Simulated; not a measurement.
# CuSi64 defect cell: relaxing the atoms and nudged elastic band, part 2 of 3

The task, for CuSi64 defect cell: 3 runs in a chain (relaxing the atoms and nudged elastic band).

DFT PBEsol, scalar-relativistic, plane waves, PAW.

**3. Relaxing the atoms**

Contents of input.yaml:

```yaml
crystal:
  lattice:
    - [10.862, 0.0, 0.0]
    - [0.0, 10.862, 0.0]
    - [0.0, 0.0, 10.862]
  atoms:
    - { symbol: Si, position: [0.0, 0.0, 0.0] }
    - { symbol: Si, position: [0.0, 0.0, 0.5] }
    - { symbol: Si, position: [0.0, 0.5, 0.0] }
    - { symbol: Si, position: [0.0, 0.5, 0.5] }
    - { symbol: Si, position: [0.5, 0.0, 0.0] }
    - { symbol: Si, position: [0.5, 0.0, 0.5] }
    - { symbol: Si, position: [0.5, 0.5, 0.0] }
    - { symbol: Si, position: [0.5, 0.5, 0.5] }
    - { symbol: Si, position: [0.0, 0.25, 0.25] }
    - { symbol: Si, position: [0.0, 0.25, 0.75] }
    - { symbol: Si, position: [0.0, 0.75, 0.25] }
    - { symbol: Si, position: [0.0, 0.75, 0.75] }
    - { symbol: Si, position: [0.5, 0.25, 0.25] }
    - { symbol: Si, position: [0.5, 0.25, 0.75] }
    - { symbol: Si, position: [0.5, 0.75, 0.25] }
    - { symbol: Si, position: [0.5, 0.75, 0.75] }
    - { symbol: Si, position: [0.25, 0.0, 0.25] }
    - { symbol: Si, position: [0.25, 0.0, 0.75] }
    - { symbol: Si, position: [0.25, 0.5, 0.25] }
    - { symbol: Si, position: [0.25, 0.5, 0.75] }
    - { symbol: Si, position: [0.75, 0.0, 0.25] }
    - { symbol: Si, position: [0.75, 0.0, 0.75] }
    - { symbol: Si, position: [0.75, 0.5, 0.25] }
    - { symbol: Si, position: [0.75, 0.5, 0.75] }
    - { symbol: Si, position: [0.25, 0.25, 0.0] }
    - { symbol: Si, position: [0.25, 0.25, 0.5] }
    - { symbol: Si, position: [0.25, 0.75, 0.0] }
    - { symbol: Si, position: [0.25, 0.75, 0.5] }
    - { symbol: Si, position: [0.75, 0.25, 0.0] }
    - { symbol: Si, position: [0.75, 0.25, 0.5] }
    - { symbol: Si, position: [0.75, 0.75, 0.0] }
    - { symbol: Si, position: [0.75, 0.75, 0.5] }
    - { symbol: Si, position: [0.125, 0.125, 0.125] }
    - { symbol: Si, position: [0.125, 0.125, 0.625] }
    - { symbol: Si, position: [0.125, 0.625, 0.125] }
    - { symbol: Si, position: [0.125, 0.625, 0.625] }
    - { symbol: Si, position: [0.625, 0.125, 0.125] }
    - { symbol: Si, position: [0.625, 0.125, 0.625] }
    - { symbol: Si, position: [0.625, 0.625, 0.125] }
    - { symbol: Si, position: [0.625, 0.625, 0.625] }
    - { symbol: Si, position: [0.125, 0.375, 0.375] }
    - { symbol: Si, position: [0.125, 0.375, 0.875] }
    - { symbol: Si, position: [0.125, 0.875, 0.375] }
    - { symbol: Si, position: [0.125, 0.875, 0.875] }
    - { symbol: Si, position: [0.625, 0.375, 0.375] }
    - { symbol: Si, position: [0.625, 0.375, 0.875] }
    - { symbol: Si, position: [0.625, 0.875, 0.375] }
    - { symbol: Si, position: [0.625, 0.875, 0.875] }
    - { symbol: Si, position: [0.375, 0.125, 0.375] }
    - { symbol: Si, position: [0.375, 0.125, 0.875] }
    - { symbol: Si, position: [0.375, 0.625, 0.375] }
    - { symbol: Si, position: [0.375, 0.625, 0.875] }
    - { symbol: Si, position: [0.875, 0.125, 0.375] }
    - { symbol: Si, position: [0.875, 0.125, 0.875] }
    - { symbol: Si, position: [0.875, 0.625, 0.375] }
    - { symbol: Si, position: [0.875, 0.625, 0.875] }
    - { symbol: Si, position: [0.375, 0.375, 0.125] }
    - { symbol: Si, position: [0.375, 0.375, 0.625] }
    - { symbol: Si, position: [0.375, 0.875, 0.125] }
    - { symbol: Si, position: [0.375, 0.875, 0.625] }
    - { symbol: Si, position: [0.875, 0.375, 0.125] }
    - { symbol: Si, position: [0.875, 0.375, 0.625] }
    - { symbol: Si, position: [0.875, 0.875, 0.125] }
    - { symbol: Si, position: [0.875, 0.875, 0.625] }
    - { symbol: Cu, position: [0.3125, 0.3125, 0.3125] }
total_charge: 1
scf:
  occupations: { method: fixed }
output:
  forces: true
  stress: false
  eigenvalues: true
kpoints:
  mp_grid: { grid: [2, 2, 2], shift: [0.5, 0.5, 0.5] }
hamiltonian:
  xc: pbesol
relax:
  f_tol: 0.01
  max_steps: 60
```

The run is started by

```console
$ dft run input.yaml --threads 8 --pin off --max-ram 18432MiB --backend cpu --events-out ev --progress --plain --runs-dir out
```

Standard output:

```text
Warning: RAYON_NUM_THREADS=8 ignored (pool sized by the plan → 8); use --threads N
Engine: dft, x86_64-unknown-linux-gnu
Pseudopotentials: kind: paw
Pseudopotential: Si, paw, valence charge 4, recommended cutoff 420 eV (normal), Si.paw
Pseudopotential: Cu, paw, valence charge 19, recommended cutoff 420 eV (normal), Cu.paw
Functional definition: PBEsol
  exchange = pbesol_x
  correlation = pbesol_c
Crystal: 65 atoms, lattice volume = 1281.532 Å³
Basis set: ecut = 420 eV, 25173 PW (Γ), exchange–correlation on 150×150×150 points (8 copies of the dense FFT grid, shifted against one another)
Bands: 202, of which v1, the nominal top of the filled ones, is band 137 counted from 1 (136 counted from 0)
Symmetry: 12 space group operations
Space group: R-3m (ITA 166), of the structure as read, at distance tolerance 1.1e-4 Å
k-points: 2 of 8
Non-local potential: Si, projectors of the file, l = 0: 2, l = 1: 2, l = 2: 2
Non-local potential: Cu, projectors of the file, l = 0: 3, l = 1: 2, l = 2: 3, l = 3: 1
PAW form: soft (Blöchl's): semilocal exchange-correlation on the pseudo side does not see the compensation charge
PAW frozen core: Si, regenerated for the run's functional, and the local potential with it (the file was generated under x = pbe(κ = 0.804, μ = 0.2195149727645171), c = pbe(β = 0.06672455060314922))
PAW frozen core: Cu, regenerated for the run's functional, and the local potential with it (the file was generated under x = pbe(κ = 0.804, μ = 0.2195149727645171), c = pbe(β = 0.06672455060314922))
PAW one-centre angular grid: Si, 110 points (default); XC on 64 Gauss nodes
PAW one-centre angular grid: Cu, 590 points (default); XC on 64 Gauss nodes
Initial density: superposition of atomic densities (neutral atoms scaled as one to the charged cell's electrons: chi_scale 0, normalization atom), corrected by the library's trained network
Initial wavefunctions: pseudopotential atomic-orbital guess
Functional: x = pbesol(κ = 0.804, μ = 0.12345679012345678), c = pbesol(β = 0.046)
SCF iter   1: F=—  HF=-46369.309110 eV  |F-HF|=—  |Δ(HF+E_count)|=         —  Δρ=9.80e-3  dr2=1.44e0  ethr=1.77e-3  ⟨swp⟩=5.0  Hψ=1487  notcnv=0  defer=121
preconditioner: auto → Resta (q_TF=auto, 2.110 Å⁻¹)  ε∞=5.6  [insulator: Δε(μ)=0.661 eV  Ē_g=7.883 eV  n_scr=202 (ndim 8)  ℏωp=16.9 eV  f_vac=0.000  ε∞_Penn≈5.6]
SCF iter   2: F=—  HF=-46369.275122 eV  |F-HF|=—  |Δ(HF+E_count)|=   3.40e-2  Δρ=1.06e-2  dr2=8.48e-1  ethr=5.26e-4  ⟨swp⟩=3.0  Hψ=754  notcnv=0  defer=125
SCF iter   3: F=—  HF=-46369.077237 eV  |F-HF|=—  |Δ(HF+E_count)|=   1.98e-1  Δρ=1.42e-3  dr2=4.59e-2  ethr=3.10e-4  ⟨swp⟩=2.0  Hψ=745  notcnv=0  defer=124
SCF iter   4: F=—  HF=-46369.071844 eV  |F-HF|=—  |Δ(HF+E_count)|=   5.39e-3  Δρ=1.24e-3  dr2=1.45e-2  ethr=1.68e-5  ⟨swp⟩=3.0  Hψ=497  notcnv=0  defer=125
SCF iter   5: F=—  HF=-46369.072749 eV  |F-HF|=—  |Δ(HF+E_count)|=   9.05e-4  Δρ=2.10e-4  dr2=7.52e-4  ethr=5.31e-6  ⟨swp⟩=2.5  Hψ=567  notcnv=0  defer=125
SCF iter   6: F=—  HF=-46369.071936 eV  |F-HF|=—  |Δ(HF+E_count)|=   8.13e-4  Δρ=2.36e-4  dr2=5.89e-4  ethr=2.74e-7  ⟨swp⟩=2.0  Hψ=420  notcnv=0  defer=121
SCF iter   7: F=—  HF=-46369.071898 eV  |F-HF|=—  |Δ(HF+E_count)|=   3.87e-5  Δρ=1.65e-5  dr2=6.04e-6  ethr=2.15e-7  ⟨swp⟩=2.0  Hψ=553  notcnv=0  defer=121
SCF iter   8: F=—  HF=-46369.071901 eV  |F-HF|=—  |Δ(HF+E_count)|=   2.98e-6  Δρ=1.92e-5  dr2=4.23e-6  ethr=9.12e-10  ⟨swp⟩=19.0  Hψ=3250  notcnv=0
SCF iter   9: F=-46369.071900 eV  HF=-46369.071900 eV  |F-HF|=4.84e-7  |Δ(HF+E_count)|=   3.66e-7  Δρ=7.10e-6  dr2=5.56e-7  ethr=9.12e-10  ⟨swp⟩=3.0  Hψ=1312  notcnv=0
SCF 1 converged in 9 iterations: F = -46369.071900 eV  dr2 = 5.56e-7
relax step   1: F+E_penalty+E_count = -46369.07189989 eV  Δ(F+E_penalty+E_count) = +0.000e0 eV  max|allowed force component| = 1.577e0 eV/Å  Δτ_max = 0.0000 Å  (9 SCF iters, dr2 threshold 2.50e-6 eV, accepted)
[... 11 lines left out ...]
relax step   2: F+E_penalty+E_count = -46369.48754254 eV  Δ(F+E_penalty+E_count) = -4.156e-1 eV  max|allowed force component| = 6.527e-1 eV/Å  Δτ_max = 0.0564 Å  (6 SCF iters, dr2 threshold 1.00e-4 eV, accepted)
[... 8 lines left out ...]
relax step   3: F+E_penalty+E_count = -46369.57667208 eV  Δ(F+E_penalty+E_count) = -8.913e-2 eV  max|allowed force component| = 4.536e-2 eV/Å  Δτ_max = 0.0408 Å  (6 SCF iters, dr2 threshold 2.66e-5 eV, accepted)
[... 8 lines left out ...]
relax step   4: F+E_penalty+E_count = -46369.57223113 eV  Δ(F+E_penalty+E_count) = +4.441e-3 eV  max|allowed force component| = 5.114e-2 eV/Å  Δτ_max = 0.0405 Å  (6 SCF iters, dr2 threshold 1.29e-7 eV, rejected (line search))
[... 8 lines left out ...]
relax step   5: F+E_penalty+E_count = -46369.57835259 eV  Δ(F+E_penalty+E_count) = -1.681e-3 eV  max|allowed force component| = 1.117e-3 eV/Å  Δτ_max = 0.0130 Å  (6 SCF iters, accepted)
SCF converged after 6 iterations
Free energy (F): -46369.578353 eV
Harris-Foulkes:  -46369.578353 eV  (|F-HF|=3.29e-9)
Internal energy: -46369.578353 eV  (E = F + TS)
E sigma→0 (E₀):  -46369.578353 eV
Fermi energy:    6.137304 eV
--- Per-component energies (eV) ---
  E_band       = -257.514371
  E_kinetic    = 2875.033862
  E_local      = -9916.425838  (includes V_loc(G=0)·N_el)
  E_nonlocal   = 2058.654956
  E_hartree    = 4219.941001
  E_xc         = -3582.083655
  E_vxc        = -3104.352376  (∫ρ·V_xc dr)
  E_paw        = -33560.333140  (= ΣΔE_a)
  E_vpaw       = -610.317540  (= ΣTr[D̂ρ^β])
  E_aug_tail   = 0.000654  (compensation charges beyond the density's cutoff)
  E_ewald      = -8466.592277
  E_core_change = 2.226084  (= ΣΔE_core)
  E_smearing   = -0.000000  (= −TS)
  E_closure    = -0.000000  (closes the sum)
  E_deformation_potential = 12.776091  (in the stress; not in F)
  Σ components = -46369.578353   (vs F -46369.578353, Δ=0.00e0)
--- Forces (eV/Å), atoms counted from 1 ---
  atom   1  Si     0.00111668     0.00111668     0.00111668
  atom   2  Si    -0.00058223    -0.00058223     0.00031411
  atom   3  Si    -0.00058223     0.00031411    -0.00058223
  atom   4  Si     0.00025741     0.00047121     0.00047121
  atom   5  Si     0.00031411    -0.00058223    -0.00058223
  atom   6  Si     0.00047121     0.00025741     0.00047121
  atom   7  Si     0.00047121     0.00047121     0.00025741
  atom   8  Si     0.00022359     0.00022359     0.00022359
  atom   9  Si    -0.00003986     0.00035281     0.00035281
  atom  10  Si    -0.00016918    -0.00080049    -0.00045496
  atom  11  Si    -0.00016918    -0.00045496    -0.00080049
  atom  12  Si    -0.00011437     0.00097537     0.00097537
  atom  13  Si     0.00032941     0.00067050     0.00067050
  atom  14  Si     0.00056933     0.00020473     0.00015600
  atom  15  Si     0.00056933     0.00015600     0.00020473
  atom  16  Si    -0.00086280    -0.00033869    -0.00033869
  atom  17  Si     0.00035281    -0.00003986     0.00035281
  atom  18  Si    -0.00080049    -0.00016918    -0.00045496
  atom  19  Si     0.00067050     0.00032941     0.00067050
  atom  20  Si     0.00020473     0.00056933     0.00015600
  atom  21  Si    -0.00045496    -0.00016918    -0.00080049
  atom  22  Si     0.00097537    -0.00011437     0.00097537
  atom  23  Si     0.00015600     0.00056933     0.00020473
  atom  24  Si    -0.00033869    -0.00086280    -0.00033869
  atom  25  Si     0.00035281     0.00035281    -0.00003986
  atom  26  Si     0.00067050     0.00067050     0.00032941
  atom  27  Si    -0.00080049    -0.00045496    -0.00016918
  atom  28  Si     0.00020473     0.00015600     0.00056933
  atom  29  Si    -0.00045496    -0.00080049    -0.00016918
  atom  30  Si     0.00015600     0.00020473     0.00056933
  atom  31  Si     0.00097537     0.00097537    -0.00011437
  atom  32  Si    -0.00033869    -0.00033869    -0.00086280
  atom  33  Si    -0.00022359    -0.00022359    -0.00022359
  atom  34  Si    -0.00047121    -0.00047121    -0.00025741
  atom  35  Si    -0.00047121    -0.00025741    -0.00047121
  atom  36  Si    -0.00031411     0.00058223     0.00058223
  atom  37  Si    -0.00025741    -0.00047121    -0.00047121
  atom  38  Si     0.00058223    -0.00031411     0.00058223
  atom  39  Si     0.00058223     0.00058223    -0.00031411
  atom  40  Si    -0.00111668    -0.00111668    -0.00111668
  atom  41  Si    -0.00032941    -0.00067050    -0.00067050
  atom  42  Si    -0.00056933    -0.00020473    -0.00015600
  atom  43  Si    -0.00056933    -0.00015600    -0.00020473
  atom  44  Si     0.00086280     0.00033869     0.00033869
  atom  45  Si     0.00003986    -0.00035281    -0.00035281
  atom  46  Si     0.00016918     0.00080049     0.00045496
  atom  47  Si     0.00016918     0.00045496     0.00080049
  atom  48  Si     0.00011437    -0.00097537    -0.00097537
  atom  49  Si    -0.00067050    -0.00032941    -0.00067050
  atom  50  Si    -0.00020473    -0.00056933    -0.00015600
  atom  51  Si    -0.00035281     0.00003986    -0.00035281
  atom  52  Si     0.00080049     0.00016918     0.00045496
  atom  53  Si    -0.00015600    -0.00056933    -0.00020473
  atom  54  Si     0.00033869     0.00086280     0.00033869
  atom  55  Si     0.00045496     0.00016918     0.00080049
  atom  56  Si    -0.00097537     0.00011437    -0.00097537
  atom  57  Si    -0.00067050    -0.00067050    -0.00032941
  atom  58  Si    -0.00035281    -0.00035281     0.00003986
  atom  59  Si    -0.00020473    -0.00015600    -0.00056933
  atom  60  Si     0.00080049     0.00045496     0.00016918
  atom  61  Si    -0.00015600    -0.00020473    -0.00056933
  atom  62  Si     0.00045496     0.00080049     0.00016918
  atom  63  Si     0.00033869     0.00033869     0.00086280
  atom  64  Si    -0.00097537    -0.00097537     0.00011437
  atom  65  Cu     0.00000000     0.00000000    -0.00000000
  max |Σ_I F_I| component: 4.11e-17 eV/Å
--- Band table (eV) ---
  k-point 0: bands = ["-106.9934", "-64.6061", "-64.6061", "-64.3796", "-5.4964", "-5.0022", "-4.8997", "-4.8997", "-4.4645", "-4.3881", "-4.3881", "-3.9923", "-3.8826", "-3.8477", "-3.8477", "-3.4587", "-3.4587", "-3.4398", "-3.4355", "-3.4355", "-3.3807", "-3.2219", "-3.2013", "-3.2013", "-2.7756", "-2.7017", "-2.7017", "-2.3771", "-2.3771", "-2.3643", "-2.1793", "-2.1793", "-2.1735", "-2.1642", "-2.1642", "-2.1244", "-0.7649", "-0.7649", "-0.7223", "-0.6362", "-0.6362", "-0.5667", "-0.5598", "-0.4890", "-0.4845", "-0.4845", "-0.4365", "-0.4365", "-0.3407", "-0.3214", "-0.3214", "0.3461", "0.3893", "0.3893", "0.4402", "0.4402", "0.4402", "0.5117", "1.2287", "1.2287", "1.3603", "1.5333", "1.5333", "1.5924", "1.9606", "1.9624", "1.9624", "2.0190", "2.0190", "2.2102", "2.2102", "2.2540", "2.2592", "2.3497", "2.4744", "2.4744", "2.5059", "2.5059", "2.8853", "2.9509", "2.9509", "2.9544", "2.9684", "2.9684", "3.0131", "3.0570", "3.0570", "3.1055", "3.2391", "3.2391", "3.3301", "3.3301", "3.3687", "3.3785", "3.4374", "3.4374", "3.6216", "3.6216", "3.6855", "3.7096", "3.7634", "3.7634", "3.9837", "3.9837", "3.9857", "4.0956", "4.0956", "4.1428", "4.1465", "4.1613", "4.1613", "4.3742", "4.3742", "4.3865", "4.4284", "4.4792", "4.4839", "4.4839", "4.5033", "4.5033", "4.7444", "4.7475", "4.7475", "4.8170", "5.0362", "5.0362", "5.0460", "5.0591", "5.1133", "5.1133", "5.3394", "5.3394", "5.6023", "5.6161", "5.6161", "6.1373", "6.1373", "6.9272", "7.1882", "7.1882", "7.5008", "7.5741", "7.5741", "7.8001", "7.9638", "8.0086", "8.0755", "8.0755", "8.2253", "8.2253", "8.3540", "8.3999", "8.3999", "8.4492", "8.5049", "8.5049", "8.5129", "8.6556", "8.6556", "8.6569", "8.6750", "8.6750", "8.7900", "8.9659", "8.9948", "8.9948", "9.0175", "9.1185", "9.1185", "9.1583", "9.1724", "9.1746", "9.1746", "9.1990", "9.1990", "9.2579", "9.2579", "9.6789", "9.6789", "9.7334", "9.7964", "9.8116", "9.8116", "9.8300", "9.8300", "9.8331", "9.8985", "9.8985", "9.9792", "9.9880", "9.9918", "9.9918", "10.0351", "10.0351", "10.0991", "10.1727", "10.1727", "10.4046", "10.4046", "10.4047", "10.4162", "10.5375"]
[... 1 line left out ...]
--- Relaxed structure (5 steps of the walk, 4 accepted, 0 SCFs on fresh bases) ---
  F+E_penalty+E_count = -46369.57835259 eV   max|allowed force component| = 1.117e-3 eV/Å
  atoms:
    - { symbol: Si, position: [0.0017978910042367395, 0.0017978910042367395, 0.0017978910042367395] }
    - { symbol: Si, position: [-0.002870615038877372, -0.0028706150388773718, 0.4977032247878104] }
    - { symbol: Si, position: [-0.002870615038877373, 0.4977032247878104, -0.002870615038877372] }
    - { symbol: Si, position: [-0.0007927248187877676, 0.5053417751653183, 0.5053417751653183] }
    - { symbol: Si, position: [0.4977032247878104, -0.0028706150388773718, -0.002870615038877373] }
    - { symbol: Si, position: [0.5053417751653183, -0.000792724818787768, 0.5053417751653183] }
    - { symbol: Si, position: [0.5053417751653183, 0.5053417751653183, -0.0007927248187877679] }
    - { symbol: Si, position: [0.4979817410718149, 0.4979817410718149, 0.4979817410718149] }
    - { symbol: Si, position: [-0.001552886767054583, 0.2502454697439722, 0.2502454697439722] }
    - { symbol: Si, position: [-0.0006223083235935688, 0.24955133585634048, 0.7498097992052041] }
    - { symbol: Si, position: [-0.0006223083235935688, 0.7498097992052041, 0.24955133585634048] }
    - { symbol: Si, position: [-0.00022933867048366942, 0.7512052977419468, 0.7512052977419468] }
    - { symbol: Si, position: [0.5079740680246093, 0.246726169723316, 0.246726169723316] }
    - { symbol: Si, position: [0.5002165442485565, 0.25060701071140445, 0.7512163739995965] }
    - { symbol: Si, position: [0.5002165442485565, 0.7512163739995965, 0.25060701071140445] }
    - { symbol: Si, position: [0.5002593239478735, 0.7489996105844661, 0.7489996105844661] }
    - { symbol: Si, position: [0.2502454697439722, -0.0015528867670545827, 0.25024546974397227] }
    - { symbol: Si, position: [0.24955133585634048, -0.0006223083235935688, 0.7498097992052041] }
    - { symbol: Si, position: [0.246726169723316, 0.5079740680246093, 0.246726169723316] }
    - { symbol: Si, position: [0.25060701071140445, 0.5002165442485565, 0.7512163739995965] }
    - { symbol: Si, position: [0.7498097992052041, -0.0006223083235935688, 0.24955133585634048] }
    - { symbol: Si, position: [0.7512052977419468, -0.00022933867048366953, 0.7512052977419468] }
    - { symbol: Si, position: [0.7512163739995965, 0.5002165442485565, 0.25060701071140445] }
    - { symbol: Si, position: [0.7489996105844661, 0.5002593239478735, 0.7489996105844661] }
    - { symbol: Si, position: [0.2502454697439722, 0.2502454697439722, -0.0015528867670545827] }
    - { symbol: Si, position: [0.246726169723316, 0.246726169723316, 0.5079740680246093] }
    - { symbol: Si, position: [0.24955133585634048, 0.7498097992052041, -0.0006223083235935688] }
    - { symbol: Si, position: [0.25060701071140445, 0.7512163739995965, 0.5002165442485565] }
    - { symbol: Si, position: [0.7498097992052041, 0.24955133585634048, -0.0006223083235935687] }
    - { symbol: Si, position: [0.7512163739995965, 0.25060701071140445, 0.5002165442485565] }
    - { symbol: Si, position: [0.7512052977419468, 0.7512052977419468, -0.00022933867048366942] }
    - { symbol: Si, position: [0.7489996105844661, 0.7489996105844661, 0.5002593239478735] }
    - { symbol: Si, position: [0.12701825892818513, 0.12701825892818513, 0.12701825892818513] }
    - { symbol: Si, position: [0.11965822483468175, 0.11965822483468175, 0.6257927248187879] }
    - { symbol: Si, position: [0.11965822483468175, 0.6257927248187879, 0.11965822483468175] }
    - { symbol: Si, position: [0.12729677521218966, 0.6278706150388774, 0.6278706150388774] }
    - { symbol: Si, position: [0.6257927248187879, 0.11965822483468175, 0.11965822483468175] }
    - { symbol: Si, position: [0.6278706150388774, 0.12729677521218966, 0.6278706150388774] }
    - { symbol: Si, position: [0.6278706150388774, 0.6278706150388774, 0.12729677521218966] }
    - { symbol: Si, position: [0.6232021089957634, 0.6232021089957634, 0.6232021089957634] }
    - { symbol: Si, position: [0.11702593197539075, 0.3782738302766841, 0.3782738302766841] }
    - { symbol: Si, position: [0.12478345575144359, 0.37439298928859566, 0.8737836260004036] }
    - { symbol: Si, position: [0.12478345575144359, 0.8737836260004036, 0.37439298928859566] }
    - { symbol: Si, position: [0.12474067605212653, 0.8760003894155342, 0.8760003894155342] }
    - { symbol: Si, position: [0.6265528867670546, 0.3747545302560278, 0.3747545302560278] }
    - { symbol: Si, position: [0.6256223083235937, 0.37544866414365957, 0.875190200794796] }
    - { symbol: Si, position: [0.6256223083235937, 0.875190200794796, 0.37544866414365957] }
    - { symbol: Si, position: [0.6252293386704838, 0.8737947022580534, 0.8737947022580534] }
    - { symbol: Si, position: [0.3782738302766841, 0.11702593197539075, 0.3782738302766841] }
    - { symbol: Si, position: [0.37439298928859566, 0.12478345575144359, 0.8737836260004036] }
    - { symbol: Si, position: [0.3747545302560278, 0.6265528867670546, 0.3747545302560278] }
    - { symbol: Si, position: [0.37544866414365957, 0.6256223083235937, 0.875190200794796] }
    - { symbol: Si, position: [0.8737836260004036, 0.12478345575144359, 0.37439298928859566] }
    - { symbol: Si, position: [0.8760003894155342, 0.12474067605212653, 0.8760003894155342] }
    - { symbol: Si, position: [0.875190200794796, 0.6256223083235937, 0.37544866414365957] }
    - { symbol: Si, position: [0.8737947022580534, 0.6252293386704838, 0.8737947022580534] }
    - { symbol: Si, position: [0.3782738302766841, 0.3782738302766841, 0.11702593197539075] }
    - { symbol: Si, position: [0.3747545302560278, 0.3747545302560278, 0.6265528867670546] }
    - { symbol: Si, position: [0.37439298928859566, 0.8737836260004036, 0.12478345575144359] }
    - { symbol: Si, position: [0.37544866414365957, 0.875190200794796, 0.6256223083235937] }
    - { symbol: Si, position: [0.8737836260004036, 0.37439298928859566, 0.12478345575144359] }
    - { symbol: Si, position: [0.875190200794796, 0.37544866414365957, 0.6256223083235937] }
    - { symbol: Si, position: [0.8760003894155342, 0.8760003894155342, 0.12474067605212653] }
    - { symbol: Si, position: [0.8737947022580534, 0.8737947022580534, 0.6252293386704838] }
    - { symbol: Cu, position: [0.31250000000000006, 0.31250000000000006, 0.31250000000000006] }
```

Run time: 26 s. Hardware: 8 threads of AMD EPYC 9R14 (Zen 4), shared host; peak memory 3.4 GiB.

Step by step:

```csv
step,E - E(step 1) (eV/cell),largest force component (eV/Å)
1,0.0000,1.5772
2,-0.4156,0.6527
3,-0.5048,0.0454
4,-0.5003,0.0511
5,-0.5065,0.0011
```

Step 1 is the start. Step 4 was tried and not accepted.

(Continued in part 3 of 3.)
